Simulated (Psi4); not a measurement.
# GeH3O (SMILES [OH][GeH2]) at UM06-2X/def2-SVP (sweep point 5)

Aim: the vertical doublet–quartet gap of GeH3O at UM06-2X/def2-SVP (sweep point 5), from 2 runs. 

The results are computed with Psi4 1.11.

4 further runs of the same task are left out: 4 set aside as unsound or not needed.

### Step 1. The system as given

GeH3O has 5 atoms, charge 0, and is taken as a doublet. As SMILES, `[OH][GeH2]`. The coordinates come from a PBE0-D4/def2-TZVP relaxation. This is one conformer, not always the lowest.

Bond lengths: O1–Ge2 1.786 Å, O1–H3 0.960 Å, Ge2–H4 1.546 Å, Ge2–H5 1.557 Å. Angles: O1–Ge2–H4 103.8°, O1–Ge2–H5 108.9°, Ge2–O1–H3 112.6°, H4–Ge2–H5 111.8°.

### Step 2. A single-point energy at UM06-2X/def2-SVP (sweep point 5)

Input file calc.inp:

```
memory 1600 MB

molecule geom {
  0 2
  O      0.355500    -1.075800     0.460700
  Ge    -0.520100     0.416100     0.017700
  H      1.097400    -0.907600     1.046500
  H     -1.396800    -0.014400    -1.180300
  H      0.513900     1.508000    -0.385900
  symmetry c1
}

set {
  reference            uks
  puream               true
  scf_type             pk
  dft_radial_points    99
  dft_spherical_points 590
  d_convergence        1e-06
  e_convergence        1e-06
  maxiter              150
}

energy('m06-2x/def2-SVP')
```

Run with:

```bash
$ psi4 calc.inp calc.out -n 1
```

calc.out:

```text
[...]
  Running in c1 symmetry.
[...]
  Nuclear repulsion =  113.083763680620223
[...]
  Multiplicity = 2
[...]
  Nalpha       = 22
  Nbeta        = 21
[...]
    Number of basis functions: 61
[...]
   @UKS iter   1: -2152.44769637323225   -2.69083e+00   3.68750e-02 DIIS/ADIIS
[...]
   @UKS iter   9: -2153.64639847904027   -8.47976e-08   8.14287e-07 DIIS
[...]
   @S^2 Observed:                7.525779787E-01
[...]
    Orbital Energies [Eh]
    ---------------------
    Alpha Occupied:
       1A   -400.966259     2A    -50.513650     3A    -45.054600
       4A    -45.052590     5A    -45.052317     6A    -19.628167
       7A     -6.510702     8A     -4.677549     9A     -4.674060
      10A     -4.672151    11A     -1.415278    12A     -1.411541
      13A     -1.409427    14A     -1.407938    15A     -1.407258
      16A     -1.084419    17A     -0.630012    18A     -0.526789
      19A     -0.438359    20A     -0.420899    21A     -0.388086
      22A     -0.258694
    Alpha Virtual:
      23A      0.046750    24A      0.105362    25A      0.114382
[...]
  @UKS Final Energy: -2153.64639847904027
   => Energetics <=
    Nuclear Repulsion Energy =            113.0837636806202227
    One-Electron Energy =               -3225.4482810155413972
    Two-Electron Energy =                1000.6595661542444304
    DFT Exchange-Correlation Energy =     -41.9414472983632649
    Empirical Dispersion Energy =           0.0000000000000000
    VV10 Nonlocal Energy =                  0.0000000000000000
    Total Energy =                      -2153.6463984790402719
[...]
 Multipole Moments:
 ------------------------------------------------------------------------------------
     Multipole            Electronic (a.u.)      Nuclear  (a.u.)        Total (a.u.)
 ------------------------------------------------------------------------------------
 L = 1.  Multiply by 2.5417464519 to convert [e a0] to [Debye]
 Dipole X            :         -2.5700610            2.7822924            0.2122314
 Dipole Y            :          2.8460618           -2.3586813            0.4873805
 Dipole Z            :          0.3601413           -0.0756779            0.2844634
 Magnitude           :                                                    0.6029107
[...]
```

Wall time 11 s (1 thread of Intel Xeon 6975P-C (Granite Rapids), shared host); peak memory 1.3 GiB.

### Step 3. The quartet, same level

Input file geh3o.dat:

```
memory 1.6 GB

molecule {
  0 4
  O      0.355500    -1.075800     0.460700
  Ge    -0.520100     0.416100     0.017700
  H      1.097400    -0.907600     1.046500
  H     -1.396800    -0.014400    -1.180300
  H      0.513900     1.508000    -0.385900
  symmetry c1
}

set basis def2-SVP
set reference uks
set puream true
set scf_type pk
set dft_radial_points 99
set dft_spherical_points 590
set d_convergence 1e-06
set e_convergence 1e-06
set maxiter 150

energy("m06-2x")
print_variables()
```

Run with:

```bash
$ psi4 geh3o.dat geh3o.out -n 1
```

geh3o.out:

```text
[...]
  Running in c1 symmetry.
[...]
  Nuclear repulsion =  113.083763680620223
[...]
  Multiplicity = 4
[...]
  Nalpha       = 23
  Nbeta        = 20
[...]
    Number of basis functions: 61
[...]
   @UKS iter   1: -2152.07702626814535   -2.32016e+00   3.73452e-02 DIIS/ADIIS
[...]
   @UKS iter  21: -2153.38032430105886   -1.47312e-07   5.44548e-07 DIIS
[...]
   @S^2 Observed:                3.755304713E+00
[...]
    Orbital Energies [Eh]
    ---------------------
    Alpha Occupied:
       1A   -400.971812     2A    -50.519883     3A    -45.060718
       4A    -45.059383     5A    -45.058103     6A    -19.796780
       7A     -6.517620     8A     -4.684559     9A     -4.682095
      10A     -4.677584    11A     -1.428507    12A     -1.418370
      13A     -1.414779    14A     -1.414279    15A     -1.412717
      16A     -1.252720    17A     -0.727048    18A     -0.634317
      19A     -0.604258    20A     -0.535481    21A     -0.411186
      22A     -0.283094    23A     -0.125266
    Alpha Virtual:
      24A      0.072596    25A      0.085434    26A      0.094413
[...]
  @UKS Final Energy: -2153.38032430105886
   => Energetics <=
    Nuclear Repulsion Energy =            113.0837636806202227
    One-Electron Energy =               -3223.7641249254975264
    Two-Electron Energy =                 999.1842945248009755
    DFT Exchange-Correlation Energy =     -41.8842575809826627
    Empirical Dispersion Energy =           0.0000000000000000
    VV10 Nonlocal Energy =                  0.0000000000000000
    Total Energy =                      -2153.3803243010593178
[...]
 Multipole Moments:
 ------------------------------------------------------------------------------------
     Multipole            Electronic (a.u.)      Nuclear  (a.u.)        Total (a.u.)
 ------------------------------------------------------------------------------------
 L = 1.  Multiply by 2.5417464519 to convert [e a0] to [Debye]
 Dipole X            :         -2.5202200            2.7822924            0.2620724
 Dipole Y            :          2.0297568           -2.3586813           -0.3289245
 Dipole Z            :          0.2809315           -0.0756779            0.2052536
 Magnitude           :                                                    0.4679768
[...]
```

It took 20 s on 1 thread of Intel Xeon 6975P-C (Granite Rapids), shared host; peak memory 1.3 GiB.

### Step 4. Results

At UM06-2X/def2-SVP (sweep point 5):

| quantity | value |
| --- | --- |
| doublet: total energy | -2153.64640 Eh |
| doublet: dipole moment | 1.53 D |
| doublet: HOMO energy (highest over α and β) | -7.04 eV |
| doublet: LUMO energy (lowest over α and β) | -1.97 eV |
| doublet: ⟨S²⟩ | 0.753 |
| quartet: total energy | -2153.38032 Eh |
| quartet: dipole moment | 1.19 D |
| quartet: HOMO energy (highest over α and β) | -3.41 eV |
| quartet: ⟨S²⟩ | 3.755 |
| vertical energy of the quartet above the doublet | 7.240 eV |

What this shows: At this shape the quartet lies 7.24 eV (167 kcal/mol) above the doublet.
